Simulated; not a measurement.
I need energies of removing a hydrogen of C₂H₆FNSi, SMILES C=NC(F)[SiH3]. Use the Python package of the program (0.2.0). Settings (for the species named): PBE0, def2-TZVP basis, multiplicity 1.

```xyz
11

C    -1.1469    1.4325    1.0278
N    -0.7794    0.8660   -0.0364
C    -0.0764   -0.3670    0.2534
F     0.8799   -0.1353    1.3072
Si    0.9495   -0.9370   -1.2236
H    -1.7544    2.4371    0.9119
H    -1.0087    1.1146    2.0496
H    -0.7074   -1.1364    0.5613
H     1.9574    0.0961   -1.6044
H     0.0737   -1.2412   -2.3480
H     1.6780   -2.1865   -0.8782
```

`run_bde.py`
```python
# -*- coding: utf-8 -*-
"""X-H bond energies and deprotonation of C2H6FNSi without relaxation."""

import dft as az


def energy(molecule, charge=0, unpaired=0):
    calc = (
        molecule.calculation()
        .basis(gaussian="def2-TZVP")
        .functional("PBE0")
    )
    if charge:
        calc = calc.charge(charge)
    if unpaired:
        calc = calc.spin("collinear", total=unpaired)
    return calc.run().report["free_energy_ev"]

GEOMETRY = """
C    -1.14690    1.43250    1.02780
N    -0.77940    0.86600   -0.03640
C    -0.07640   -0.36700    0.25340
F     0.87990   -0.13530    1.30720
Si    0.94950   -0.93700   -1.22360
H    -1.75440    2.43710    0.91190
H    -1.00870    1.11460    2.04960
H    -0.70740   -1.13640    0.56130
H     1.95740    0.09610   -1.60440
H     0.07370   -1.24120   -2.34800
H     1.67800   -2.18650   -0.87820
"""

def without(molecule, index):
    rest = az.Crystal.molecule()
    for i, site in enumerate(molecule.cartesian_sites):
        if i != index:
            rest = rest.atom(site.symbol, site.position_ang)
    return rest


def main():
    molecule = az.Crystal.molecule()
    for line in GEOMETRY.strip().splitlines():
        symbol, *xyz = line.split()
        molecule = molecule.atom(symbol, [float(v) for v in xyz])

    whole = energy(molecule, 0)
    hydrogen = energy(az.Crystal.molecule().atom("H", (0, 0, 0)), 0, 1)
    print(f"E(molecule) = {whole:.5f} eV, E(H) = {hydrogen:.5f} eV")
    for index in [6, 7, 10]:
        radical = energy(without(molecule, index), 0, 1)
        print(f"H{index}: homolysis {(radical + hydrogen - whole):.3f} eV")
        anion = energy(without(molecule, index), -1)
        print(f"H{index}: loss of a proton {(anion - whole):.3f} eV")


if __name__ == "__main__":
    main()
```

`python run_bde.py` gives:
```text
E(molecule) = -14247.04751 eV, E(H) = -13.63389 eV
H6: homolysis 4.546 eV
H6: loss of a proton 17.419 eV
H7: homolysis 4.163 eV
H7: loss of a proton 16.648 eV
H10: homolysis 4.020 eV
H10: loss of a proton 17.036 eV
```

Caveats:
- Total energies depend on the basis set; only differences at equal settings carry meaning.
- The geometry is a force-field or estimated start, not a minimum of this method, and the basis set is short of its limit. All parts are taken at fixed geometry, without zero-point energy.
- Anions want diffuse functions, which this basis lacks.
- Finished in 52 s on 1 thread of Intel(R) Xeon(R) Platinum 8375C CPU @ 2.90GHz (Ice Lake), on a shared host, peak memory 0.56 GiB.

(A comment or docstring line of the script was reworded after the run, the code is as it ran; lines on the test bed's own set-up are left out of the output.)
